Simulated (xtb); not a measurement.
**C6H10O (cyclohexanone): GFN2-xTB**

Wanted: a structure relaxation of C6H10O (cyclohexanone). 

The results are computed with xtb 6.7.1.

5 further runs of the same task are left out: 5 set aside as unsound or not needed.

**1. The system as given**

C6H10O has 17 atoms, charge 0, and is taken as a singlet. SMILES: `O=C1CCCCC1`. All atoms were displaced at random from a relaxed shape. The run starts from this shape.

Some bond lengths: O1–C2 1.105 Å, C2–C3 1.420 Å, C3–C4 1.523 Å, C4–C5 1.453 Å, C5–C6 1.589 Å, C2–C7 1.627 Å, C6–C7 1.418 Å, C3–H8 1.152 Å, C3–H9 1.086 Å, C4–H10 1.102 Å, C4–H11 1.154 Å, C5–H12 0.986 Å, C5–H13 1.070 Å, C6–H14 1.126 Å, C6–H15 0.938 Å, C7–H16 1.092 Å. Some angles: O1–C2–C3 124.1°, O1–C2–C7 124.1°, C3–C2–C7 111.1°, C2–C3–C4 114.1°, C3–C4–C5 114.2°, C4–C5–C6 106.8°, C5–C6–C7 113.9°, C2–C7–C6 107.1°, C2–C3–H8 107.8°, C2–C3–H9 113.5°.

**2. A geometry optimisation at GFN2-xTB**

xtb.inp reads:

```
$chrg 0
$spin 0
$end
```

struc.xyz reads:

```xyz
17
start
O     -0.577510    -1.944410     1.683000
C     -0.261970    -1.059950     1.099770
C      1.007670    -0.926900     0.477910
C      0.952900    -0.339810    -0.926220
C      0.248440     0.928350    -1.014830
C     -1.168630     0.714370    -0.329180
C     -1.095810     0.335860     1.035430
H      1.519930    -1.958890     0.496870
H      1.699170    -0.301580     1.034160
H      1.929600    -0.369770    -1.436260
H      0.414670    -1.128280    -1.574460
H      0.188770     1.235130    -1.949760
H      0.853060     1.619840    -0.465950
H     -1.560710     1.767480    -0.408140
H     -1.596420     0.154420    -0.947670
H     -2.032880     0.258670     1.591300
H     -0.474800     1.022080     1.718210
```

Run with:

```console
$ xtb struc.xyz --opt extreme --gfn 2 -I xtb.inp --parallel 1 | tee struc.out
```

The program printed:

```text
* xtb version 6.7.1
[...]
          :  # basis functions                  38          :
[...]
          :  # electrons                        40          :
[...]
          :  Hamiltonian                  GFN2-xTB          :
[...]
          :  net charge                          0          :
          :  unpaired electrons                  0          :
[...]
   *** convergence criteria satisfied after 10 iterations ***
[...]
   *** GEOMETRY OPTIMIZATION CONVERGED AFTER 15 ITERATIONS ***
[...]
   *** convergence criteria satisfied after 3 iterations ***
[...]
         ::                     SUMMARY                     ::
         :::::::::::::::::::::::::::::::::::::::::::::::::::::
         :: total energy             -22.019053212411 Eh    ::
         :: gradient norm              0.000038583491 Eh/a0 ::
         :: HOMO-LUMO gap              3.833045137646 eV    ::
         ::.................................................::
         :: SCC energy               -22.307691445700 Eh    ::
         :: -> isotropic ES            0.027155382744 Eh    ::
         :: -> anisotropic ES          0.002659373885 Eh    ::
         :: -> anisotropic XC          0.009311931526 Eh    ::
         :: -> dispersion             -0.011152965259 Eh    ::
         :: repulsion energy           0.288638233289 Eh    ::
         :: add. restraining           0.000000000000 Eh    ::
         :: total charge               0.000000000000 e     ::
         :::::::::::::::::::::::::::::::::::::::::::::::::::::
[...]
        20        2.0000           -0.3886657             -10.5761 (HOMO)
        21                         -0.2478039              -6.7431 (LUMO)
[...]
     #   Z          covCN         q      C6AA      α(0)
     1   8 O        0.857    -0.359    20.876     6.126
     2   6 C        2.816     0.243    22.934     7.846
     3   6 C        3.806    -0.086    22.132     6.697
     4   6 C        3.806    -0.053    21.527     6.605
     5   6 C        3.805    -0.060    21.657     6.625
     6   6 C        3.806    -0.053    21.527     6.605
     7   6 C        3.806    -0.086    22.132     6.697
     8   1 H        0.924     0.056     2.249     2.345
     9   1 H        0.924     0.056     2.246     2.344
    10   1 H        0.924     0.039     2.468     2.457
    11   1 H        0.924     0.040     2.455     2.450
    12   1 H        0.924     0.037     2.487     2.466
    13   1 H        0.924     0.037     2.487     2.466
    14   1 H        0.924     0.039     2.468     2.457
[...]
molecular dipole:
                 x           y           z       tot (Debye)
 q only:        0.412       0.978      -0.597
   full:        0.488       1.127      -0.646       3.527
molecular quadrupole (traceless):
[...]
          | TOTAL ENERGY              -22.019053212411 Eh   |
          | GRADIENT NORM               0.000038583491 Eh/α |
          | HOMO-LUMO GAP               3.833045137646 eV   |
           -------------------------------------------------
[...]
```

Standard error:

```text
normal termination of xtb
```

It also wrote xtbopt.xyz:

```text
17
 energy: -22.019053212411 gnorm: 0.000038583491 xtb: 6.7.1
O           -0.70729972427525       -1.98880193556460        1.66336631198048
C           -0.26504973394794       -0.99727385994417        1.14146177855887
C            1.09042913104219       -0.94714501066067        0.47551441645394
C            0.96356343318952       -0.43407414691526       -0.96124310382319
C            0.26583750648563        0.92096970246552       -0.98882993401933
C           -1.11751196472749        0.81241946544670       -0.35770868720811
C           -1.01517812974965        0.31328572352833        1.08590973798045
H            1.54026661817814       -1.94093162629632        0.49452472039311
H            1.72586156481760       -0.26699348695051        1.04828142453422
H            1.95672759951981       -0.35806443429029       -1.40836833541481
H            0.38678010347100       -1.15222408023888       -1.54825113760227
H            0.17490378476062        1.26833862086150       -2.01980589762840
H            0.86340873758345        1.65291047782291       -0.44012061060507
H           -1.61741635411073        1.78299709794001       -0.37134099660521
H           -1.72717171226354        0.11430852314160       -0.93562142980355
H           -2.00644807568244        0.18196619422672        1.52231524848180
H           -0.46622278429094        1.04492277542741        1.68409649432707
```

It took 0.082 s on 1 thread of AMD EPYC 9R45 (Zen 5), shared host.

Step by step:

```
step  energy from the first frame kept (eV)
   0                                 0.0000
   1                                -1.9496
   2                                -2.2559
   3                                -2.2846
   4                                -2.2885
   5                                -2.2903
   6                                -2.2908
   7                                -2.2911
   8                                -2.2912
   9                                -2.2914
  10                                -2.2915
  11                                -2.2916
  12                                -2.2916
  13                                -2.2916
  14                                -2.2916
```

After the run. Some bond lengths: O1–C2 1.205 Å, C2–C3 1.511 Å, C3–C4 1.531 Å, C4–C5 1.524 Å, C5–C6 1.524 Å, C2–C7 1.511 Å, C6–C7 1.531 Å, C3–H8 1.091 Å, C3–H9 1.093 Å, C4–H10 1.092 Å, C4–H11 1.092 Å, C5–H12 1.092 Å, C5–H13 1.093 Å, C6–H14 1.092 Å, C6–H15 1.092 Å, C7–H16 1.091 Å. Some angles: O1–C2–C3 123.2°, O1–C2–C7 123.2°, C3–C2–C7 113.6°, C2–C3–C4 110.5°, C3–C4–C5 110.7°, C4–C5–C6 110.2°, C5–C6–C7 110.7°, C2–C7–C6 110.5°, C2–C3–H8 109.4°, C2–C3–H9 108.1°.

**3. Summary of results**

At GFN2-xTB:

| quantity | value |
| --- | --- |
| total energy at the end | -22.01905 Eh |
| dipole moment | 3.53 D |
| HOMO energy | -10.58 eV |
| LUMO energy | -6.74 eV |
| HOMO–LUMO gap | 3.83 eV |
| dispersion energy | -29.28 kJ/mol |
| mean polarisability (D4 model) | 71.3 bohr³ |

**Reading.** At the final geometry: Some bond lengths: O1–C2 1.205 Å, C2–C3 1.511 Å, C3–C4 1.531 Å, C4–C5 1.524 Å, C5–C6 1.524 Å, C2–C7 1.511 Å, C6–C7 1.531 Å, C3–H8 1.091 Å, C3–H9 1.093 Å, C4–H10 1.092 Å, C4–H11 1.092 Å, C5–H12 1.092 Å, C5–H13 1.093 Å, C6–H14 1.092 Å, C6–H15 1.092 Å, C7–H16 1.091 Å. Some angles: O1–C2–C3 123.2°, O1–C2–C7 123.2°, C3–C2–C7 113.6°, C2–C3–C4 110.5°, C3–C4–C5 110.7°, C4–C5–C6 110.2°, C5–C6–C7 110.7°, C2–C7–C6 110.5°, C2–C3–H8 109.4°, C2–C3–H9 108.1°. The optimisation took 15 steps and changed the energy by -2.292 eV. Mulliken charges run from -0.36 on O1 to +0.24 on C2.
